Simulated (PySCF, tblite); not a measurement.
# C₃H₈Ge₂O₃Si: geometry, infrared bands and NMR shifts

Aim: predict the infrared bands and NMR shifts of C₃H₈Ge₂O₃Si (`C#C[SiH2][O][Ge@H]([CH]=O)[O][GeH3]`).

Computed with tblite 0.8.0 and PySCF 2.14.0, with density-fitted response routines of our own, on a single molecule in the gas phase. Atoms are numbered from 0 throughout.

### 1 The starting structure

17 atoms, charge 0, multiplicity 1; geometry from: force field or distance geometry start.

Bonds of the start (Å): C0–C1 1.19, C1–Si2 1.83, Si2–O3 1.74, O3–Ge4 1.81, Ge4–C5 1.91, C5–O6 1.22, Ge4–O7 1.77, O7–Ge8 1.80, C0–H9 1.08, Si2–H10 1.49, Si2–H11 1.46, Ge4–H12 1.56, C5–H13 1.08, Ge8–H14 1.53, Ge8–H15 1.56, Ge8–H16 1.55.

### 2 Optimising the geometry with GFN2-xTB

Job settings and geometry (Å):

```
{"job": {"kind": "relax", "xc": "GFN2-xTB", "basis": "xTB"}, "charge": 0, "multiplicity": 1}
C     -4.440300    -1.121100    -0.781200
C     -3.327100    -0.953500    -0.391800
Si    -1.617600    -0.745400     0.235400
O     -0.649800     0.073000    -0.963700
Ge     0.722400     0.717700     0.028700
C      0.193600     2.425900     0.703900
O      0.193900     3.398400    -0.024800
O      2.270500     0.722900    -0.835200
Ge     3.275900    -0.600400    -0.139100
H     -5.458200    -1.264800    -1.116000
H     -1.585400     0.150400     1.422700
H     -1.003500    -2.041500     0.511900
H      0.881400    -0.230100     1.263400
H     -0.082200     2.479700     1.749600
H      3.734500    -1.523000    -1.269700
H      2.428700    -1.445000     0.859900
H      4.456200    -0.031200     0.684500
```

On the command line:

```bash
$ OMP_NUM_THREADS=1 python probes_run.py task.json out
```

The driver reads the jobs from task.json and runs them one after another.

Standard output:

```text
step      E/eV     max force
  0    -768.12916    2.579
  1    -768.21842    3.874
  2    -768.39906    1.745
  3    -768.43681    2.294
  4    -768.51011    1.081
  5    -768.59047    1.052
  6    -768.63856    0.848
  7    -768.69265    0.652
  8    -768.74303    0.589
  9    -768.79401    0.735
 10    -768.82699    0.426
 11    -768.85094    0.378
 12    -768.87475    0.402
 13    -768.90991    0.639
 14    -768.95100    0.609
 15    -768.98495    0.423
 16    -769.00410    0.399
 17    -769.01713    0.374
 18    -769.03200    0.310
 19    -769.04752    0.337
 20    -769.05991    0.306
 21    -769.07050    0.262
 22    -769.08313    0.316
 23    -769.09744    0.344
 24    -769.11207    0.355
 25    -769.12629    0.265
 26    -769.14060    0.263
 27    -769.15542    0.335
 28    -769.17166    0.305
 29    -769.19023    0.354
 30    -769.21213    0.502
 31    -769.23598    0.533
 32    -769.25666    0.428
 33    -769.27366    0.306
 34    -769.28486    0.557
 35    -769.29563    0.473
 36    -769.30816    0.370
 37    -769.32249    0.290
 38    -769.33418    0.316
 39    -769.35189    0.267
 40    -769.36324    0.221
 41    -769.37034    0.286
 42    -769.37387    0.744
 43    -769.38712    0.246
 44    -769.39708    0.312
 45    -769.40625    0.330
 46    -769.41184    0.193
 47    -769.41733    0.165
 48    -769.42220    0.203
 49    -769.42668    0.195
 50    -769.43163    0.164
 51    -769.43725    0.284
 52    -769.44347    0.314
 53    -769.44911    0.445
 54    -769.45426    0.222
 55    -769.45798    0.158
 56    -769.46158    0.144
 57    -769.46574    0.171
 58    -769.47103    0.216
 59    -769.47739    0.231
 60    -769.48484    0.231
 61    -769.49200    0.273
 62    -769.48286    1.179
 63    -769.50155    0.232
 64    -769.50555    0.170
 65    -769.51430    0.193
 66    -769.51970    0.285
 67    -769.52671    0.243
 68    -769.53576    0.362
 69    -769.54711    0.274
 70    -769.55287    0.467
 71    -769.56479    0.233
 72    -769.57167    0.244
 73    -769.58077    0.222
 74    -769.58546    0.319
 75    -769.59175    0.280
 76    -769.60160    0.385
 77    -769.60837    0.399
 78    -769.61976    0.444
 79    -769.63441    0.447
 80    -769.64394    0.404
 81    -769.65172    0.284
 82    -769.66302    0.297
 83    -769.67525    0.420
 84    -769.68232    0.297
 85    -769.68252    0.900
 86    -769.69902    0.518
 87    -769.70557    0.190
 88    -769.71384    0.189
 89    -769.71884    0.342
 90    -769.72412    0.188
 91    -769.72902    0.141
 92    -769.73151    0.154
 93    -769.73328    0.175
 94    -769.73515    0.143
 95    -769.73704    0.112
 96    -769.73947    0.108
 97    -769.74154    0.086
 98    -769.74269    0.089
 99    -769.74329    0.098
100    -769.74392    0.123
101    -769.74507    0.138
102    -769.74691    0.145
103    -769.74895    0.140
104    -769.75028    0.093
105    -769.75095    0.061
106    -769.75134    0.052
107    -769.75174    0.047
108    -769.75219    0.054
109    -769.75262    0.053
110    -769.75299    0.055
111    -769.75328    0.045
112    -769.75351    0.030
113    -769.75370    0.030
114    -769.75391    0.038
115    -769.75421    0.047
116    -769.75471    0.069
117    -769.75548    0.079
118    -769.75646    0.081
119    -769.75740    0.098
120    -769.75821    0.092
121    -769.75908    0.071
122    -769.76024    0.097
123    -769.76181    0.102
124    -769.76383    0.154
125    -769.76610    0.172
126    -769.76832    0.127
127    -769.77007    0.079
128    -769.77090    0.066
129    -769.77057    0.110
130    -769.77182    0.061
131    -769.77215    0.059
132    -769.77435    0.108
133    -769.77551    0.128
134    -769.77821    0.145
135    -769.77982    0.099
136    -769.78136    0.168
137    -769.78283    0.157
138    -769.78540    0.177
139    -769.78813    0.238
140    -769.79177    0.141
141    -769.79572    0.222
142    -769.79866    0.245
143    -769.80092    0.183
144    -769.80273    0.083
145    -769.80342    0.097
146    -769.80464    0.082
147    -769.80530    0.089
148    -769.80619    0.071
149    -769.80688    0.101
150    -769.80734    0.077
151    -769.80805    0.136
152    -769.80860    0.082
153    -769.80922    0.110
154    -769.80974    0.114
155    -769.81025    0.062
156    -769.81061    0.050
157    -769.81084    0.036
158    -769.81101    0.024
159    -769.81117    0.027
160    -769.81131    0.023
161    -769.81143    0.026
162    -769.81152    0.023
163    -769.81161    0.021
164    -769.81173    0.021
165    -769.81188    0.024
166    -769.81204    0.023
167    -769.81219    0.032
168    -769.81236    0.033
169    -769.81262    0.035
170    -769.81301    0.043
171    -769.81349    0.061
172    -769.81398    0.065
173    -769.81448    0.066
174    -769.81514    0.067
175    -769.81592    0.062
176    -769.81657    0.052
177    -769.81699    0.062
178    -769.81733    0.059
179    -769.81772    0.054
180    -769.81822    0.095
181    -769.81875    0.052
182    -769.81925    0.051
183    -769.81960    0.053
184    -769.82011    0.063
185    -769.82064    0.052
186    -769.82113    0.054
187    -769.82151    0.058
188    -769.82188    0.050
189    -769.82221    0.038
190    -769.82245    0.029
191    -769.82255    0.026
192    -769.82262    0.023
193    -769.82270    0.026
194    -769.82283    0.031
195    -769.82308    0.046
196    -769.82338    0.047
197    -769.82375    0.089
198    -769.82417    0.042
199    -769.82458    0.049
200    -769.82492    0.053
201    -769.82523    0.046
202    -769.82556    0.040
203    -769.82583    0.035
204    -769.82601    0.043
205    -769.82617    0.037
206    -769.82638    0.034
207    -769.82670    0.045
208    -769.82694    0.041
209    -769.82720    0.030
210    -769.82738    0.048
211    -769.82754    0.034
212    -769.82768    0.031
213    -769.82785    0.026
214    -769.82799    0.035
215    -769.82812    0.030
216    -769.82824    0.026
217    -769.82834    0.031
218    -769.82842    0.018
219    -769.82847    0.019
220    -769.82855    0.024
221    -769.82864    0.026
222    -769.82880    0.034
223    -769.82900    0.038
224    -769.82921    0.038
225    -769.82940    0.037
226    -769.82957    0.030
227    -769.82976    0.033
228    -769.83000    0.031
229    -769.83029    0.038
230    -769.83062    0.042
231    -769.83093    0.043
232    -769.83115    0.045
233    -769.83129    0.041
234    -769.83138    0.020
235    -769.83142    0.039
236    -769.83148    0.020
237    -769.83151    0.022
238    -769.83154    0.014
239    -769.83157    0.015
240    -769.83161    0.013
241    -769.83166    0.021
242    -769.83172    0.027
243    -769.83179    0.034
244    -769.83189    0.031
245    -769.83203    0.028
246    -769.83219    0.028
247    -769.83234    0.027
248    -769.83247    0.042
249    -769.83259    0.036
250    -769.83270    0.056
251    -769.83284    0.034
252    -769.83302    0.038
253    -769.83344    0.053
254    -769.83394    0.076
255    -769.83478    0.090
256    -769.83566    0.100
257    -769.83634    0.058
258    -769.83682    0.053
259    -769.83709    0.043
260    -769.83732    0.050
261    -769.83745    0.054
262    -769.83757    0.030
263    -769.83765    0.021
264    -769.83775    0.031
265    -769.83781    0.030
266    -769.83790    0.034
267    -769.83796    0.027
268    -769.83803    0.024
269    -769.83809    0.020
270    -769.83815    0.017
271    -769.83819    0.018
272    -769.83822    0.012
273    -769.83824    0.015
274    -769.83826    0.008
```

Relaxation path: (not every step is listed)

```tsv
step	energy from step 0 (eV)	largest force (eV/Å)
0	0.0000	2.5793
1	-0.0893	3.8738
2	-0.2699	1.7454
3	-0.3077	2.2938
4	-0.3810	1.0808
5	-0.4613	1.0518
6	-0.5094	0.8475
7	-0.5635	0.6522
8	-0.6139	0.5893
34	-1.1557	0.5571
60	-1.3557	0.2307
86	-1.5699	0.5183
112	-1.6244	0.0305
138	-1.6562	0.1774
164	-1.6826	0.0206
190	-1.6933	0.0294
216	-1.6991	0.0262
242	-1.7026	0.0271
268	-1.7089	0.0240
269	-1.7089	0.0203
270	-1.7090	0.0166
271	-1.7090	0.0185
272	-1.7091	0.0116
273	-1.7091	0.0154
274	-1.7091	0.0077
```

Close pairs (by a distance rule), those that changed most:

```tsv
bond	before (Å)	after (Å)	change (Å)
Si2–Ge4	2.767	3.150	+0.382
Ge4–C5	1.911	2.028	+0.117
Si2–O3	1.745	1.640	-0.105
O3–Ge4	1.812	1.737	-0.075
Ge4–H12	1.565	1.510	-0.055
Ge8–H15	1.559	1.506	-0.053
Ge8–H16	1.548	1.497	-0.051
Ge4–O7	1.773	1.722	-0.051
```

The next job starts from the end point, and lists it.

### 3 Infrared spectrum with GFN2-xTB

Job settings and geometry (Å):

```
{"job": {"kind": "ir", "xc": "GFN2-xTB", "basis": "xTB"}, "charge": 0, "multiplicity": 1}
C     -2.140395    -0.213667    -1.718019
C     -1.999462    -0.723548    -0.637563
Si    -1.681624    -1.439271     1.047597
O     -0.796270    -0.372620     1.924040
Ge     0.565173     0.676875     1.675115
C      0.010376     2.021913     0.262484
O      0.511534     1.969182    -0.824062
O      1.849925    -0.189004     0.923305
Ge     2.282654    -0.324580    -0.795349
H     -2.275811     0.222917    -2.666787
H     -2.912541    -1.508898     1.832099
H     -0.934071    -2.689772     0.897791
H      1.000847     1.033145     3.076400
H     -0.791166     2.750229     0.478499
H      1.069919    -0.583702    -1.632197
H      3.188834    -1.525873    -0.737685
H      3.045081     0.908706    -1.167192
```

Standard output:

```text
mode    cm-1     km/mol
  1      22.4      0.16
  2      37.5      0.25
  3      47.2      0.27
  4      74.5      1.07
  5     105.2      9.02
  6     111.3     11.02
  7     128.0      3.31
  8     163.6      1.42
  9     176.7      7.24
 10     206.0      2.78
 11     223.4     33.48
 12     265.2      4.30
 13     321.0     10.57
 14     332.1      4.62
 15     383.2     45.16
 16     428.8     40.64
 17     499.9     45.18
 18     503.8    134.07
 19     564.8    126.80
 20     585.9    102.89
 21     601.9    115.44
 22     613.4     75.96
 23     629.9    282.72
 24     646.3     67.56
 25     658.8     75.56
 26     683.8     29.76
 27     687.4     53.23
 28     737.4    226.68
 29     741.7    273.83
 30     766.9    169.18
 31     782.8    180.91
 32     794.7    129.23
 33     829.4    147.69
 34     879.4    422.60
 35    1290.3     47.03
 36    1744.9    267.97
 37    1885.2    305.82
 38    1926.9    113.55
 39    2004.2    434.79
 40    2035.3    481.10
 41    2203.4     50.63
 42    2218.0    273.46
 43    2254.1    263.70
 44    2753.4    103.08
 45    3347.0      0.22
```

The strongest bands and the atoms that carry them (share of the mass-weighted mode):

```tsv
cm⁻¹	km/mol	atoms
630	282.7	H12 18 %, H14 18 %, H15 13 %, H16 13 %
742	273.8	H13 30 %, H11 20 %, C5 20 %, H10 17 %
879	422.6	O3 70 %, Si2 21 %
1745	268.0	C5 53 %, O6 42 %
1885	305.8	H12 93 %
2004	434.8	H15 40 %, H16 33 %, H14 26 %
2035	481.1	H14 53 %, H16 45 %
2218	273.5	H11 95 %
```

### 4 Shielding tensors: PBE0/pcSseg-1

Settings changed since step 3:

```diff
@@ -1,2 +1,2 @@
-{"job": {"kind": "ir", "xc": "GFN2-xTB", "basis": "xTB"}, "charge": 0, "multiplicity": 1}
+{"job": {"kind": "nmr", "xc": "PBE0", "basis": "pcSseg-1"}, "charge": 0, "multiplicity": 1}
 C     -2.140395    -0.213667    -1.718019
```

Level: GIAO PBE0/pcSseg-1 NMR shielding, non-relativistic, gas phase.

Standard output:

```text
coarse grid: 72104 points
cycle   1  E = -4786.3819370106  dE = -6.679e-02  |g| = 1.794e+00  |ddm| = 4.202e+00
cycle   2  E = -4785.2765440593  dE =  1.105e+00  |g| = 2.962e+00  |ddm| = 3.011e+00
cycle   3  E = -4786.7411390768  dE = -1.465e+00  |g| = 5.235e-01  |ddm| = 2.350e+00
cycle   4  E = -4786.7865132350  dE = -4.537e-02  |g| = 1.681e-01  |ddm| = 3.775e-01
cycle   5  E = -4786.7893637118  dE = -2.850e-03  |g| = 8.575e-02  |ddm| = 1.441e-01
cycle   6  E = -4786.7907173241  dE = -1.354e-03  |g| = 1.269e-02  |ddm| = 6.766e-02
cycle   7  E = -4786.7907337482  dE = -1.642e-05  |g| = 7.837e-03  |ddm| = 1.319e-02
cycle   8  E = -4786.7907477169  dE = -1.397e-05  |g| = 1.524e-03  |ddm| = 5.567e-03
cycle   9  E = -4786.7907481997  dE = -4.828e-07  |g| = 5.551e-04  |ddm| = 1.504e-03
final grid: 148232 points
cycle  10  E = -4786.7907912919  dE =  1.112e-07  |g| = 1.052e-03  |ddm| = 1.999e-03
cycle  11  E = -4786.7907904986  dE =  7.933e-07  |g| = 2.168e-03  |ddm| = 2.021e-03
cycle  12  E = -4786.7907915284  dE = -1.030e-06  |g| = 1.563e-04  |ddm| = 1.354e-03
cycle  13  E = -4786.7907915334  dE = -5.043e-09  |g| = 3.759e-05  |ddm| = 1.285e-04
cycle  14  E = -4786.7907915337  dE = -3.001e-10  |g| = 7.976e-06  |ddm| = 2.877e-05
converged SCF energy = -4786.7907915337

GIAO shielding tensors (ppm)
atom      isotropic    diamagn.    paramagn.     s11        s22        s33       span
  0 C       81.013     261.066    -180.053     -2.712      4.139    241.612    244.324
  1 C       96.599     266.041    -169.443     -1.684      6.716    284.764    286.448
  2 Si     399.018     880.883    -481.865    357.239    385.888    453.928     96.689
  3 O      280.385     405.174    -124.789    235.860    286.046    319.248     83.387
  4 Ge    1405.440    2758.488   -1353.048   1272.089   1384.243   1559.987    287.898
  5 C      -51.596     255.027    -306.622   -156.770    -87.419     89.401    246.171
  6 O     -518.102     404.798    -922.900  -1421.179   -524.158    391.033   1812.212
  7 O      326.688     410.533     -83.845    237.338    334.085    408.640    171.303
  8 Ge    1384.635    2757.603   -1372.968   1268.014   1289.882   1596.010    327.996
  9 H       29.765      33.767      -4.001     24.498     25.772     39.026     14.529
 10 H       26.508      27.707      -1.199     22.490     24.534     32.500     10.010
 11 H       26.474      29.945      -3.471     23.522     24.511     31.388      7.866
 12 H       26.107      28.017      -1.910     18.560     21.222     38.538     19.977
 13 H       19.724      29.791     -10.067     13.973     20.571     24.629     10.656
 14 H       26.043      33.058      -7.016     18.637     23.533     35.958     17.321
 15 H       26.551      29.494      -2.943     19.261     22.357     38.036     18.775
 16 H       26.258      29.942      -3.683     19.844     21.615     37.316     17.473
```

Wall time 2 min (1 thread of Arm Neoverse V1, shared host); peak memory 1.2 GiB.

Shifts follow as δ = σ(reference) − σ, with reference shieldings (ppm) from runs at the same level and on the same kind of geometry: 1H TMS 31.72, 13C TMS 186.9, 29Si TMS 349.2, 17O H2O 336.1, 73Ge GeMe4 1331. The references are single molecules in the gas phase, so shifts against H2O, NH3, PH3, H3PO4 or CFCl3 are not on the usual liquid scales and can be off by tens of ppm. Atoms listed in one row are averaged.

```tsv
atoms	environment	σ (ppm)	δ (ppm)
C5	carbonyl carbon	-51.6	238.5
C0	terminal alkyne carbon	81.0	105.9
C1	alkyne carbon	96.6	90.3
H13	hydrogen on a carbonyl carbon	19.72	11.99
H12	hydrogen on a germanium bonded to C, 2 O	26.11	5.61
H14, H15, H16	hydrogen on a germanium bonded to O	26.28	5.43
H11	hydrogen on a silicon bonded to C, O	26.47	5.24
H10	hydrogen on a silicon bonded to C, O	26.51	5.21
H9	hydrogen on a terminal alkyne carbon	29.77	1.95
Si2	silicon bonded to C, O, 2 H	399.0	-49.9
O6	carbonyl oxygen	-518.1	854.2
O3	oxygen bonded to Ge, Si	280.4	55.7
O7	oxygen bonded to 2 Ge	326.7	9.4
Ge8	germanium bonded to O, 3 H	1385	-54
Ge4	germanium bonded to C, 2 O, H	1405	-74
```

The run also stored atomic charges by several schemes (e):

```tsv
atoms	Mulliken	IAO	Hirshfeld	ESP fit
C0	-0.16	-0.17	-0.07	-0.28
C1	-0.24	-0.36	-0.16	-0.24
Si2	0.89	1.02	0.41	0.67
O3	-0.83	-0.85	-0.33	-0.47
Ge4	1.15	1.12	0.49	0.50
C5	0.01	0.03	0.06	0.31
O6	-0.33	-0.34	-0.16	-0.37
O7	-0.91	-0.83	-0.34	-0.42
Ge8	0.54	0.73	0.36	0.37
```

Mayer bond orders: C0–C1 2.55, C1–Si2 0.89, Si2–O3 0.96, O3–Ge4 0.77, Ge4–C5 0.78, C5–O6 1.92, Ge4–O7 0.88, O7–Ge8 0.74.

### 5 What came out

```
                                                              quantity                                    value
                             strongest single infrared mode (GFN2-xTB)                    2035 cm⁻¹, 481 km/mol
                                          zero-point energy (GFN2-xTB)                            55.6 kcal/mol
                                13C shifts against TMS (PBE0/pcSseg-1)                   238.5, 105.9, 90.3 ppm
1H shifts against TMS (PBE0/pcSseg-1, means over atoms taken as alike)  11.99, 5.61, 5.43, 5.24, 5.21, 1.95 ppm
                               29Si shifts against TMS (PBE0/pcSseg-1)                                -49.9 ppm
                                17O shifts against H2O (PBE0/pcSseg-1)                     854.2, 55.7, 9.4 ppm
                             73Ge shifts against GeMe4 (PBE0/pcSseg-1)                             -54, -74 ppm
```

Over 274 steps the energy fell by 1.709 eV; of the close pairs, Si2–Ge4 changed most, 2.767 to 3.150 Å. No mode is imaginary among the 45: a minimum at this level. The strongest single mode, at 2035 cm⁻¹, moves mainly H14 and H16. Unscaled tight-binding wavenumbers are off by several per cent, some by more. Its intensities can rank the bands wrongly. At PBE0/pcSseg-1: The widest tensor belongs to O6: span 1812 ppm, with a paramagnetic part of -923 ppm. Spin-orbit coupling is left out, which matters for shieldings and couplings at and beside the heavy atoms.
